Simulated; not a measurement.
# Cs2Sb: one candidate of a structure search, part 2 of 3

The task: take a trial cell of Cs2Sb to zero force and stress.

DFT PBE, scalar-relativistic, plane waves, PAW. The steps go on from the part before.

## 3. A loose first relaxation

input.yaml: that of step 2 with these lines changed.

```diff
@@ -22 +22,6 @@
   eigenvalues: true
+relax:
+  adjacent_minimum: "off"
+  f_tol: 0.04
+  max_steps: 70
+  cell: { stress_tol: 0.4 }
```

Command:

```console
$ dft run input.yaml --threads 1 --pin off --max-ram 2560MiB --backend cpu --events-out ev --progress --plain --runs-dir out
```

Output:

```text
Warning: RAYON_NUM_THREADS=1 ignored (pool sized by the plan → 1); use --threads N
Engine: dft, x86_64-unknown-linux-gnu
[... 4 set-up lines as earlier in the session ...]
  parameter kappa = 0.804
  parameter beta = 0.06672455060314922
  exchange = pbe_x(kappa = kappa, mu = beta*pi^2/3)
  correlation = pbe_c(beta = beta)
Crystal: 3 atoms, lattice volume = 159.971 Å³
Basis set: ecut = 420 eV, 3099 PW (Γ), exchange–correlation on 60×60×144 points (8 copies of the dense FFT grid, shifted against one another)
Bands: 21, of which v1, the nominal top of the filled ones, is band 17 counted from 1 (16 counted from 0)
[... 2 set-up lines as earlier in the session ...]
k-points: 14 of 72 (time reversal used)
Non-local potential: Cs, projectors of the file, l = 0: 3, l = 1: 2, l = 2: 2, l = 3: 2
Non-local potential: Sb, projectors of the file, l = 0: 2, l = 1: 2, l = 2: 2, l = 3: 2
PAW form: soft (Blöchl's): semilocal exchange-correlation on the pseudo side does not see the compensation charge
PAW one-centre angular grid: Cs, 194 points (default); XC on 64 Gauss nodes
PAW one-centre angular grid: Sb, 590 points (default); XC on 64 Gauss nodes
Initial density: superposition of atomic densities (neutral atoms: chi_scale 0, normalization atom), corrected by the library's trained network
Initial wavefunctions: pseudopotential atomic-orbital guess
Functional: x = pbe(κ = 0.804, μ = 0.2195149727645171), c = pbe(β = 0.06672455060314922)
SCF iter   1: F=—  HF=-17825.715708 eV  |F-HF|=—  |Δ(HF+E_count)|=         —  Δρ=2.58e-3  dr2=3.43e-2  ethr=1.77e-3  ⟨swp⟩=8.2  Hψ=1572  notcnv=0
preconditioner: auto → Kerker (q_TF=auto, 2.097 Å⁻¹)  [metal: Δε(μ)=0.039 eV  Ē_g=9.059 eV  σ=0.100 eV  W_gap=0.22  n_scr=24 (ndim 8)  ℏωp=12.8 eV  f_vac=0.000  D(μ)=3.31/eV (n_scr^D=24)]
SCF iter   2: F=—  HF=-17825.714212 eV  |F-HF|=—  |Δ(HF+E_count)|=   1.50e-3  Δρ=1.52e-3  dr2=9.96e-3  ethr=1.04e-4  ⟨swp⟩=1.3  Hψ=419  notcnv=0
SCF iter   3: F=—  HF=-17825.713460 eV  |F-HF|=—  |Δ(HF+E_count)|=   7.53e-4  Δρ=7.58e-4  dr2=3.25e-3  ethr=3.02e-5  ⟨swp⟩=1.7  Hψ=310  notcnv=0
SCF iter   4: F=—  HF=-17825.713398 eV  |F-HF|=—  |Δ(HF+E_count)|=   6.22e-5  Δρ=2.82e-4  dr2=5.92e-4  ethr=9.86e-6  ⟨swp⟩=2.0  Hψ=341  notcnv=0
SCF iter   5: F=—  HF=-17825.713409 eV  |F-HF|=—  |Δ(HF+E_count)|=   1.17e-5  Δρ=1.13e-4  dr2=1.52e-4  ethr=1.79e-6  ⟨swp⟩=2.1  Hψ=523  notcnv=0
SCF iter   6: F=—  HF=-17825.713400 eV  |F-HF|=—  |Δ(HF+E_count)|=   9.74e-6  Δρ=6.16e-5  dr2=5.42e-5  ethr=4.62e-7  ⟨swp⟩=1.0  Hψ=293  notcnv=0
SCF iter   7: F=—  HF=-17825.713394 eV  |F-HF|=—  |Δ(HF+E_count)|=   5.83e-6  Δρ=2.41e-5  dr2=9.29e-6  ethr=1.64e-7  ⟨swp⟩=1.0  Hψ=293  notcnv=0
SCF iter   8: F=—  HF=-17825.713393 eV  |F-HF|=—  |Δ(HF+E_count)|=   8.00e-7  Δρ=4.88e-6  dr2=2.31e-7  ethr=2.82e-8  ⟨swp⟩=2.1  Hψ=384  notcnv=0
SCF iter   9: F=-17825.713393 eV  HF=-17825.713393 eV  |F-HF|=1.16e-8  |Δ(HF+E_count)|=   3.47e-8  Δρ=1.32e-6  dr2=1.92e-8  ethr=3.03e-10  ⟨swp⟩=7.3  Hψ=1403  notcnv=0
SCF 1 converged in 9 iterations: F = -17825.713393 eV  dr2 = 1.92e-8
relax step   1: F+E_penalty+E_count = -17825.71339290 eV  Δ(F+E_penalty+E_count) = +0.000e0 eV  max|allowed force component| = 6.540e-1 eV/Å  Δτ_max = 0.0000 Å  P = -0.101 GPa  Ω = 159.971 Å³  (9 SCF iters, dr2 threshold 1.00e-7 eV, accepted)
Crystal: 3 atoms, lattice volume = 162.628 Å³
Basis set: ecut = 420 eV, 3159 PW (Γ), exchange–correlation on 60×60×144 points (8 copies of the dense FFT grid, shifted against one another)
Initial density: handed on by an earlier stage of this run
Initial wavefunctions: those handed on with the density
SCF iter   1: F=—  HF=-17826.102214 eV  |F-HF|=—  |Δ(HF+E_count)|=         —  Δρ=8.53e-3  dr2=1.72e0  ethr=3.10e-3  ⟨swp⟩=7.4  Hψ=1496  notcnv=0
preconditioner: auto → Resta (q_TF=auto, 2.091 Å⁻¹)  ε∞=2.9  [insulator: Δε(μ)=0.179 eV  Ē_g=9.190 eV  σ=0.100 eV  W_gap=0.60  n_scr=24 (ndim 8)  ℏωp=12.7 eV  f_vac=0.000  D(μ)=1.49/eV (n_scr^D=4)  ε∞_Penn≈2.9]
SCF iter   2: F=—  HF=-17826.026392 eV  |F-HF|=—  |Δ(HF+E_count)|=   7.58e-2  Δρ=8.23e-3  dr2=1.61e0  ethr=3.10e-3  ⟨swp⟩=3.0  Hψ=542  notcnv=0  defer=2
preconditioner: auto → Kerker (q_TF=auto, 2.091 Å⁻¹)  [metal: Δε(μ)=0.126 eV  Ē_g=8.916 eV  σ=0.100 eV  W_gap=0.47  n_scr=24 (ndim 8)  ℏωp=12.7 eV  f_vac=0.000  D(μ)=3.52/eV (n_scr^D=24)]
SCF iter   3: F=—  HF=-17825.903358 eV  |F-HF|=—  |Δ(HF+E_count)|=   1.23e-1  Δρ=1.81e-3  dr2=4.40e-2  ethr=3.10e-3  ⟨swp⟩=2.3  Hψ=383  notcnv=0  defer=1
SCF iter   4: F=—  HF=-17825.908120 eV  |F-HF|=—  |Δ(HF+E_count)|=   4.76e-3  Δρ=2.08e-3  dr2=1.09e-1  ethr=1.33e-4  ⟨swp⟩=1.6  Hψ=396  notcnv=0  defer=1
SCF iter   5: F=—  HF=-17825.899419 eV  |F-HF|=—  |Δ(HF+E_count)|=   8.70e-3  Δρ=5.05e-4  dr2=5.59e-3  ethr=1.33e-4  ⟨swp⟩=1.3  Hψ=297  notcnv=0  defer=1
SCF iter   6: F=—  HF=-17825.899053 eV  |F-HF|=—  |Δ(HF+E_count)|=   3.67e-4  Δρ=1.76e-4  dr2=6.29e-4  ethr=1.69e-5  ⟨swp⟩=1.0  Hψ=310  notcnv=0  defer=1
SCF iter   7: F=—  HF=-17825.899018 eV  |F-HF|=—  |Δ(HF+E_count)|=   3.48e-5  Δρ=3.32e-5  dr2=1.14e-5  ethr=1.91e-6  ⟨swp⟩=1.7  Hψ=303  notcnv=0  defer=1
SCF iter   8: F=—  HF=-17825.899025 eV  |F-HF|=—  |Δ(HF+E_count)|=   7.52e-6  Δρ=1.34e-5  dr2=3.22e-6  ethr=3.46e-8  ⟨swp⟩=2.4  Hψ=409  notcnv=0  defer=1
SCF iter   9: F=-17825.899025 eV  HF=-17825.899025 eV  |F-HF|=2.28e-9  |Δ(HF+E_count)|=   7.78e-8  Δρ=2.96e-6  dr2=3.30e-8  ethr=9.09e-10  ⟨swp⟩=5.9  Hψ=1396  notcnv=0
SCF 2 converged in 9 iterations: F = -17825.899025 eV  dr2 = 3.30e-8
relax step   2: F+E_penalty+E_count = -17825.89902547 eV  Δ(F+E_penalty+E_count) = -1.856e-1 eV  max|allowed force component| = 3.015e-1 eV/Å  Δτ_max = 0.1858 Å  P = +0.372 GPa  Ω = 162.628 Å³  energy of the carried Pulay correction = -9.462e-5 eV  (9 SCF iters, dr2 threshold 3.00e-7 eV, accepted)
Crystal: 3 atoms, lattice volume = 171.180 Å³
Basis set: ecut = 420 eV, 3387 PW (Γ), exchange–correlation on 60×60×144 points (8 copies of the dense FFT grid, shifted against one another)
SCF iter   1: F=—  HF=-17826.236498 eV  |F-HF|=—  |Δ(HF+E_count)|=         —  Δρ=8.25e-3  dr2=1.52e0  ethr=3.10e-3  ⟨swp⟩=6.6  Hψ=1463  notcnv=0
preconditioner: auto → Kerker (q_TF=auto, 2.074 Å⁻¹)  [metal: Δε(μ)=0.096 eV  Ē_g=9.188 eV  σ=0.100 eV  W_gap=0.47  n_scr=36 (ndim 8)  ℏωp=12.4 eV  f_vac=0.005  D(μ)=2.02/eV (n_scr^D=4)]
SCF iter   2: F=—  HF=-17826.115572 eV  |F-HF|=—  |Δ(HF+E_count)|=   1.21e-1  Δρ=5.39e-3  dr2=8.21e-1  ethr=3.10e-3  ⟨swp⟩=1.0  Hψ=406  notcnv=0
preconditioner: auto → Resta (q_TF=auto, 2.074 Å⁻¹)  ε∞=2.8  [insulator: Δε(μ)=0.166 eV  Ē_g=9.117 eV  σ=0.100 eV  W_gap=0.61  n_scr=36 (ndim 8)  ℏωp=12.4 eV  f_vac=0.005  D(μ)=1.60/eV (n_scr^D=4)  ε∞_Penn≈2.8]
SCF iter   3: F=—  HF=-17826.005447 eV  |F-HF|=—  |Δ(HF+E_count)|=   1.10e-1  Δρ=2.91e-3  dr2=1.03e-1  ethr=2.49e-3  ⟨swp⟩=2.9  Hψ=399  notcnv=0
SCF iter   4: F=—  HF=-17825.996711 eV  |F-HF|=—  |Δ(HF+E_count)|=   8.74e-3  Δρ=6.25e-4  dr2=7.53e-3  ethr=3.13e-4  ⟨swp⟩=2.0  Hψ=342  notcnv=0  defer=2
SCF iter   5: F=—  HF=-17825.996209 eV  |F-HF|=—  |Δ(HF+E_count)|=   5.02e-4  Δρ=2.98e-4  dr2=2.20e-3  ethr=2.28e-5  ⟨swp⟩=1.1  Hψ=317  notcnv=0  defer=2
SCF iter   6: F=—  HF=-17825.996070 eV  |F-HF|=—  |Δ(HF+E_count)|=   1.39e-4  Δρ=1.01e-4  dr2=2.47e-4  ethr=6.67e-6  ⟨swp⟩=1.0  Hψ=300  notcnv=0  defer=2
SCF iter   7: F=—  HF=-17825.996063 eV  |F-HF|=—  |Δ(HF+E_count)|=   6.22e-6  Δρ=2.54e-5  dr2=8.98e-6  ethr=7.49e-7  ⟨swp⟩=1.8  Hψ=310  notcnv=0  defer=2
SCF iter   8: F=—  HF=-17825.996063 eV  |F-HF|=—  |Δ(HF+E_count)|=   1.17e-7  Δρ=9.55e-6  dr2=1.11e-6  ethr=2.72e-8  ⟨swp⟩=2.0  Hψ=332  notcnv=0  defer=2
SCF iter   9: F=-17825.996063 eV  HF=-17825.996064 eV  |F-HF|=1.39e-7  |Δ(HF+E_count)|=   2.84e-8  Δρ=3.66e-6  dr2=2.17e-7  ethr=9.09e-10  ⟨swp⟩=6.9  Hψ=1370  notcnv=0
SCF 3 converged in 9 iterations: F = -17825.996063 eV  dr2 = 2.17e-7
relax step   3: F+E_penalty+E_count = -17825.99606336 eV  Δ(F+E_penalty+E_count) = -9.704e-2 eV  max|allowed force component| = 5.771e-3 eV/Å  Δτ_max = 0.1949 Å  P = +0.834 GPa  Ω = 171.180 Å³  energy of the carried Pulay correction = -3.890e-4 eV  (9 SCF iters, dr2 threshold 3.00e-7 eV, accepted)
Crystal: 3 atoms, lattice volume = 186.673 Å³
Basis set: ecut = 420 eV, 3675 PW (Γ), exchange–correlation on 60×60×144 points (8 copies of the dense FFT grid, shifted against one another)
iter 1 solved again at ethr=2.74e-3 eV; its pass at ethr=3.10e-3 eV (dr2=9.06e-1 eV) is discarded
SCF iter   1: F=—  HF=-17826.209772 eV  |F-HF|=—  |Δ(HF+E_count)|=         —  Δρ=6.50e-3  dr2=9.03e-1  ethr=2.74e-3  ⟨swp⟩=1.0  Hψ=2017  notcnv=0
preconditioner: auto → LDOS  [metal: Δε(μ)=0.031 eV  Ē_g=9.093 eV  σ=0.100 eV  W_gap=0.17  n_scr=36 (ndim 8)  ℏωp=11.8 eV  f_vac=0.169  D(μ)=2.47/eV (n_scr^D=4)  β→1.0]
SCF iter   2: F=—  HF=-17826.113439 eV  |F-HF|=—  |Δ(HF+E_count)|=   9.63e-2  Δρ=4.64e-3  dr2=3.48e-1  ethr=2.74e-3  ⟨swp⟩=3.0  Hψ=562  notcnv=0
SCF iter   3: F=—  HF=-17826.066524 eV  |F-HF|=—  |Δ(HF+E_count)|=   4.69e-2  Δρ=1.24e-3  dr2=3.07e-2  ethr=1.05e-3  ⟨swp⟩=2.9  Hψ=549  notcnv=0  defer=2
SCF iter   4: F=—  HF=-17826.062869 eV  |F-HF|=—  |Δ(HF+E_count)|=   3.65e-3  Δρ=2.60e-4  dr2=4.76e-4  ethr=9.31e-5  ⟨swp⟩=1.4  Hψ=331  notcnv=0  defer=2
SCF iter   5: F=—  HF=-17826.062901 eV  |F-HF|=—  |Δ(HF+E_count)|=   3.17e-5  Δρ=8.27e-5  dr2=4.51e-5  ethr=1.44e-6  ⟨swp⟩=3.0  Hψ=541  notcnv=0  defer=2
SCF iter   6: F=—  HF=-17826.062904 eV  |F-HF|=—  |Δ(HF+E_count)|=   3.22e-6  Δρ=1.84e-5  dr2=7.46e-7  ethr=1.37e-7  ⟨swp⟩=2.6  Hψ=491  notcnv=0  defer=2
SCF iter   7: F=-17826.062905 eV  HF=-17826.062905 eV  |F-HF|=3.01e-8  |Δ(HF+E_count)|=   8.45e-7  Δρ=4.79e-6  dr2=8.07e-8  ethr=9.09e-10  ⟨swp⟩=8.7  Hψ=1482  notcnv=0
SCF 4 converged in 7 iterations: F = -17826.062905 eV  dr2 = 8.07e-8
relax step   4: F+E_penalty+E_count = -17826.06290506 eV  Δ(F+E_penalty+E_count) = -6.684e-2 eV  max|allowed force component| = 7.594e-2 eV/Å  Δτ_max = 0.1442 Å  P = +0.728 GPa  Ω = 186.673 Å³  energy of the carried Pulay correction = -8.854e-4 eV  (7 SCF iters, dr2 threshold 3.00e-7 eV, accepted)
Crystal: 3 atoms, lattice volume = 207.074 Å³
Basis set: ecut = 420 eV, 3971 PW (Γ), exchange–correlation on 60×60×144 points (8 copies of the dense FFT grid, shifted against one another)
iter 1 solved again at ethr=1.87e-3 eV; its pass at ethr=3.10e-3 eV (dr2=6.19e-1 eV) is discarded
SCF iter   1: F=—  HF=-17826.225074 eV  |F-HF|=—  |Δ(HF+E_count)|=         —  Δρ=5.45e-3  dr2=6.17e-1  ethr=1.87e-3  ⟨swp⟩=1.0  Hψ=2187  notcnv=0
preconditioner: auto → LDOS  [metal: Δε(μ)=0.069 eV  Ē_g=9.013 eV  σ=0.100 eV  W_gap=0.36  n_scr=36 (ndim 8)  ℏωp=11.2 eV  f_vac=0.240  D(μ)=3.02/eV (n_scr^D=10)  β→1.0]
SCF iter   2: F=—  HF=-17826.183763 eV  |F-HF|=—  |Δ(HF+E_count)|=   4.13e-2  Δρ=4.44e-3  dr2=3.73e-1  ethr=1.87e-3  ⟨swp⟩=3.4  Hψ=543  notcnv=0
SCF iter   3: F=—  HF=-17826.125796 eV  |F-HF|=—  |Δ(HF+E_count)|=   5.80e-2  Δρ=8.69e-4  dr2=4.92e-3  ethr=1.13e-3  ⟨swp⟩=3.0  Hψ=496  notcnv=0
SCF iter   4: F=—  HF=-17826.125674 eV  |F-HF|=—  |Δ(HF+E_count)|=   1.22e-4  Δρ=2.41e-4  dr2=6.83e-4  ethr=1.49e-5  ⟨swp⟩=2.0  Hψ=442  notcnv=0
SCF iter   5: F=—  HF=-17826.125653 eV  |F-HF|=—  |Δ(HF+E_count)|=   2.14e-5  Δρ=8.86e-5  dr2=9.01e-5  ethr=2.07e-6  ⟨swp⟩=2.6  Hψ=469  notcnv=0
SCF iter   6: F=—  HF=-17826.125647 eV  |F-HF|=—  |Δ(HF+E_count)|=   5.45e-6  Δρ=2.70e-5  dr2=2.16e-6  ethr=2.73e-7  ⟨swp⟩=2.9  Hψ=533  notcnv=0
SCF iter   7: F=-17826.125647 eV  HF=-17826.125647 eV  |F-HF|=5.34e-9  |Δ(HF+E_count)|=   5.43e-7  Δρ=4.07e-6  dr2=7.69e-8  ethr=9.09e-10  ⟨swp⟩=8.4  Hψ=1571  notcnv=0
SCF 5 converged in 7 iterations: F = -17826.125647 eV  dr2 = 7.69e-8
relax step   5: F+E_penalty+E_count = -17826.12564680 eV  Δ(F+E_penalty+E_count) = -6.274e-2 eV  max|allowed force component| = 4.757e-2 eV/Å  Δτ_max = 0.1152 Å  P = +0.367 GPa  Ω = 207.074 Å³  energy of the carried Pulay correction = -1.476e-3 eV  (7 SCF iters, dr2 threshold 3.00e-7 eV, accepted)
Crystal: 3 atoms, lattice volume = 227.303 Å³
Basis set: ecut = 420 eV, 4469 PW (Γ), exchange–correlation on 60×60×144 points (8 copies of the dense FFT grid, shifted against one another)
iter 1 solved again at ethr=1.18e-3 eV; its pass at ethr=3.10e-3 eV (dr2=3.90e-1 eV) is discarded
SCF iter   1: F=—  HF=-17826.214659 eV  |F-HF|=—  |Δ(HF+E_count)|=         —  Δρ=4.37e-3  dr2=3.90e-1  ethr=1.18e-3  ⟨swp⟩=1.0  Hψ=2186  notcnv=0
preconditioner: auto → LDOS  [metal: Δε(μ)=0.048 eV  Ē_g=8.952 eV  σ=0.100 eV  W_gap=0.26  n_scr=36 (ndim 8)  ℏωp=10.7 eV  f_vac=0.282  D(μ)=3.54/eV (n_scr^D=22)  β→1.0]
SCF iter   2: F=—  HF=-17826.207199 eV  |F-HF|=—  |Δ(HF+E_count)|=   7.46e-3  Δρ=4.15e-3  dr2=3.85e-1  ethr=1.18e-3  ⟨swp⟩=3.6  Hψ=548  notcnv=0
SCF iter   3: F=—  HF=-17826.148039 eV  |F-HF|=—  |Δ(HF+E_count)|=   5.92e-2  Δρ=9.92e-4  dr2=1.07e-2  ethr=1.17e-3  ⟨swp⟩=2.9  Hψ=466  notcnv=0
SCF iter   4: F=—  HF=-17826.147548 eV  |F-HF|=—  |Δ(HF+E_count)|=   4.91e-4  Δρ=2.39e-4  dr2=1.22e-3  ethr=3.23e-5  ⟨swp⟩=2.1  Hψ=422  notcnv=0
SCF iter   5: F=—  HF=-17826.147482 eV  |F-HF|=—  |Δ(HF+E_count)|=   6.59e-5  Δρ=7.77e-5  dr2=2.29e-5  ethr=3.70e-6  ⟨swp⟩=2.4  Hψ=420  notcnv=0
SCF iter   6: F=—  HF=-17826.147481 eV  |F-HF|=—  |Δ(HF+E_count)|=   8.39e-7  Δρ=3.01e-5  dr2=2.11e-6  ethr=6.93e-8  ⟨swp⟩=2.0  Hψ=527  notcnv=0
iter 7 did not close the SCF: its close was put off until two iterations running show no level that it waits for move by more than its bar (scf_convergence_deferred on its scf_iter line)
SCF iter   7: F=-17826.147480 eV  HF=-17826.147480 eV  |F-HF|=6.17e-8  |Δ(HF+E_count)|=   6.40e-7  Δρ=5.49e-6  dr2=1.30e-7  ethr=9.09e-10  ⟨swp⟩=9.0  Hψ=1566  notcnv=0
iter 8 did not close the SCF: its close was put off until two iterations running show no level that it waits for move by more than its bar (scf_convergence_deferred on its scf_iter line)
SCF iter   8: F=-17826.147480 eV  HF=-17826.147480 eV  |F-HF|=1.27e-8  |Δ(HF+E_count)|=   9.53e-8  Δρ=1.55e-6  dr2=2.56e-8  ethr=3.94e-10  ⟨swp⟩=3.0  Hψ=1114  notcnv=0
SCF iter   9: F=-17826.147480 eV  HF=-17826.147480 eV  |F-HF|=3.64e-12  |Δ(HF+E_count)|=  1.09e-10  Δρ=3.59e-7  dr2=5.04e-10  ethr=7.75e-11  ⟨swp⟩=2.5  Hψ=892  notcnv=0
SCF 6 converged in 9 iterations: F = -17826.147480 eV  dr2 = 5.04e-10
relax step   6: F+E_penalty+E_count = -17826.14748037 eV  Δ(F+E_penalty+E_count) = -2.183e-2 eV  max|allowed force component| = 1.659e-2 eV/Å  Δτ_max = 0.0977 Å  P = -0.035 GPa  Ω = 227.303 Å³  energy of the carried Pulay correction = -2.001e-3 eV  (9 SCF iters, dr2 threshold 3.00e-7 eV, accepted)
Basis set: ecut = 420 eV, 4469 PW (Γ), exchange–correlation on 72×72×144 points (8 copies of the dense FFT grid, shifted against one another)
Initial wavefunctions: pseudopotential atomic-orbital guess (no wavefunctions were taken with the density)
iter 1 solved again at ethr=4.42e-6 eV; its pass at ethr=3.10e-3 eV (dr2=1.46e-3 eV) is discarded
SCF iter   1: F=—  HF=-17826.177569 eV  |F-HF|=—  |Δ(HF+E_count)|=         —  Δρ=4.16e-4  dr2=1.15e-4  ethr=4.42e-6  ⟨swp⟩=2.9  Hψ=2307  notcnv=0
preconditioner: auto → LDOS  [metal: Δε(μ)=0.091 eV  Ē_g=8.799 eV  σ=0.100 eV  W_gap=0.47  n_scr=36 (ndim 8)  ℏωp=10.7 eV  f_vac=0.279  D(μ)=2.86/eV (n_scr^D=10)  β→1.0]
SCF iter   2: F=—  HF=-17826.177766 eV  |F-HF|=—  |Δ(HF+E_count)|=   1.97e-4  Δρ=1.52e-4  dr2=5.29e-5  ethr=3.49e-7  ⟨swp⟩=2.1  Hψ=529  notcnv=0
SCF iter   3: F=—  HF=-17826.177736 eV  |F-HF|=—  |Δ(HF+E_count)|=   3.01e-5  Δρ=2.85e-5  dr2=3.27e-6  ethr=1.60e-7  ⟨swp⟩=2.0  Hψ=524  notcnv=0
SCF iter   4: F=—  HF=-17826.177740 eV  |F-HF|=—  |Δ(HF+E_count)|=   4.10e-6  Δρ=8.91e-6  dr2=2.84e-7  ethr=9.92e-9  ⟨swp⟩=2.1  Hψ=416  notcnv=0
SCF iter   5: F=—  HF=-17826.177740 eV  |F-HF|=—  |Δ(HF+E_count)|=   3.14e-8  Δρ=3.37e-6  dr2=6.45e-8  ethr=8.61e-10  ⟨swp⟩=2.0  Hψ=522  notcnv=0
SCF iter   6: F=—  HF=-17826.177740 eV  |F-HF|=—  |Δ(HF+E_count)|=   1.11e-9  Δρ=8.11e-7  dr2=2.77e-9  ethr=1.95e-10  ⟨swp⟩=2.0  Hψ=341  notcnv=0
SCF iter   7: F=-17826.177740 eV  HF=-17826.177740 eV  |F-HF|=1.02e-10  |Δ(HF+E_count)|=  2.95e-10  Δρ=1.71e-7  dr2=5.56e-11  ethr=5.82e-12  ⟨swp⟩=6.1  Hψ=1228  notcnv=0
SCF 7 converged in 7 iterations: F = -17826.177740 eV  dr2 = 5.56e-11
relax step   7: F+E_penalty+E_count = -17826.17774046 eV  Δ(F+E_penalty+E_count) = -3.026e-2 eV  max|allowed force component| = 1.572e-2 eV/Å  Δτ_max = 0.0000 Å  P = +0.218 GPa  Ω = 227.303 Å³  stress off target by 3.28e-1 GPa  SCF on the basis re-selected at this cell (its energy is not comparable with the rows above)  (7 SCF iters)
basis re-selected at this cell: Δ(F+E_penalty+E_count) = -3.026e-2 eV, ΔP = +0.253 GPa vs the last step (what re-selecting the basis moved, of the pressure what is left beyond the Pulay correction that the steps carried, after the strain that the cell walked since its last selection, with what the two solves' SCF thresholds leave and, on support functions, any second-order correction that the steps lacked; it is no measure of the basis error at this ecutwfc). The dense FFT grid was sized anew with the basis: this SCF ran on 36×36×72 points, the steps before it on 30×30×72, so part of this shift can come from that change (see relax.cell in the input reference). This SCF's stress stands 3.28e-1 GPa from its target on what of the cell is left free (relax.cell.stress_tol is 4.00e-1 GPa) and its largest allowed force component is 1.57e-2 eV/Å (relax.f_tol is 4.00e-2 eV/Å): within both
SCF converged after 7 iterations
Free energy (F): -17826.177740 eV
Harris-Foulkes:  -17826.177740 eV  (|F-HF|=1.02e-10)
Internal energy: -17826.163430 eV  (E = F + TS)
E sigma→0 (E₀):  -17826.170585 eV
Entropy (-TS):   -0.014310 eV (-4.770 meV/atom)
Fermi energy:    3.062583 eV
--- Per-component energies (eV) ---
  E_band       = -397.567710
  E_kinetic    = 490.803759
  E_local      = -3867.738460  (includes V_loc(G=0)·N_el)
  E_nonlocal   = 422.660376
  E_hartree    = 1720.269976
  E_xc         = -485.725829
  E_vxc        = -347.388955  (∫ρ·V_xc dr)
  E_paw        = -14709.041786  (= ΣΔE_a)
  E_vpaw       = -536.444284  (= ΣTr[D̂ρ^β])
  E_aug_tail   = -0.000004  (compensation charges beyond the density's cutoff)
  E_ewald      = -1397.391462
  E_smearing   = -0.014310  (= −TS)
  E_closure    = 0.000000  (closes the sum)
  Σ components = -17826.177740   (vs F -17826.177740, Δ=0.00e0)
--- Forces (eV/Å), atoms counted from 1 ---
  atom   1  Cs     0.00000000     0.00000000     0.01571584
  atom   2  Cs     0.00000000     0.00000000    -0.01571584
  atom   3  Sb     0.00000000     0.00000000     0.00000000
  max |Σ_I F_I| component: 4.22e-17 eV/Å
--- Stress (GPa, compression-positive) ---
        0.328387      -0.000000      -0.000000
       -0.000000       0.328387      -0.000000
       -0.000000      -0.000000      -0.001582
  P = ⅓ Tr σ = 0.2184 GPa (2.184 kbar)
--- Band table (eV; the first three rows and the last of 14) ---
  k-point 0: bands = ["-24.7249", "-24.7249", "-24.6242", "-24.6242", "-24.5825", "-19.5095", "-19.5007", "-6.7127", "-6.3316", "-6.2581", "-6.2581", "-6.2366", "-6.2366", "-4.4283", "1.9976", "2.8096", "3.3665", "3.3665", "5.0943", "5.6727", "6.7933"]
  k-point 1: bands = ["-24.7249", "-24.7249", "-24.6242", "-24.6242", "-24.5825", "-19.5088", "-19.5014", "-6.6878", "-6.3647", "-6.2562", "-6.2562", "-6.2386", "-6.2386", "-4.4176", "1.7985", "3.3694", "3.3694", "3.4916", "4.1861", "6.3299", "6.5092"]
  k-point 2: bands = ["-24.7249", "-24.7248", "-24.6243", "-24.6243", "-24.5824", "-19.5058", "-19.4972", "-6.6796", "-6.3438", "-6.3230", "-6.3018", "-6.2745", "-6.2509", "-4.3905", "2.2012", "2.6337", "3.3041", "3.3753", "5.3189", "5.4009", "6.2936"]
  k-point 13: bands = ["-24.7247", "-24.7246", "-24.6245", "-24.6244", "-24.5822", "-19.4922", "-19.4853", "-6.5925", "-6.4394", "-6.4366", "-6.4341", "-6.4045", "-6.3092", "-4.3041", "2.2586", "2.5939", "2.7367", "4.8398", "4.8930", "5.4133", "5.9198"]
--- Relaxed structure (6 steps of the walk, 6 accepted, 1 SCFs on fresh bases) ---
  F+E_penalty+E_count = -17826.17774046 eV   max|allowed force component| = 1.572e-2 eV/Å   (the final SCF, on the basis selected at the relaxed cell)
  cell:  # Å, volume = 227.3029 Å³
    - [5.021248096277214, 3.3680745695311497e-9, 0.0]
    - [-2.510624051055445, 4.348528408396281, 0.0]
    - [0.0, 0.0, 10.410007094178626]
  atoms:
    - { symbol: Cs, position: [6.167905696957429e-17, -8.635067971604498e-17, 0.7262430198712275] }
    - { symbol: Cs, position: [6.167905696957429e-17, -8.635067971604498e-17, 0.2737569801287727] }
    - { symbol: Sb, position: [0.3333333333333332, 0.6666666666666666, 0.5] }
```

Run time: 32 s. Hardware: 1 thread of Intel Xeon Platinum 8488C (Sapphire Rapids), shared host; peak memory 0.49 GiB.

Step by step:

| step | E - E(step 1) (eV/cell) | largest force component (eV/Å) | pressure (GPa) | volume (Å³) |
| --- | --- | --- | --- | --- |
| 1 | 0.0000 | 0.6540 | -0.10 | 159.97 |
| 2 | -0.1856 | 0.3015 | 0.37 | 162.63 |
| 3 | -0.2827 | 0.0058 | 0.83 | 171.18 |
| 4 | -0.3495 | 0.0759 | 0.73 | 186.67 |
| 5 | -0.4123 | 0.0476 | 0.37 | 207.07 |
| 6 | -0.4341 | 0.0166 | -0.04 | 227.30 |
| 7 | -0.4643 | 0.0157 | 0.22 | 227.30 |

Step 1 is the start. Step 7 repeats the geometry before it on a plane-wave basis chosen anew for that cell, so its energy need not be comparable with the rows above.

|  | before | after | change |
| --- | --- | --- | --- |
| a (Å) | 4.304 | 5.021 | +16.7 % |
| b (Å) | 4.304 | 5.021 | +16.7 % |
| c (Å) | 9.973 | 10.410 | +4.4 % |
| volume (Å³/atom) | 53.32 | 75.77 | +42.1 % |
| shortest distance (Å) | 3.891 | 3.735 | -4.0 % |
| space group (0.01 Å) | P-6m2 | P-6m2 | same |

Forces and stress were held to the start's 12 operations: a distortion of lower symmetry was not tested.

(Part 2 of 3 ends here.)
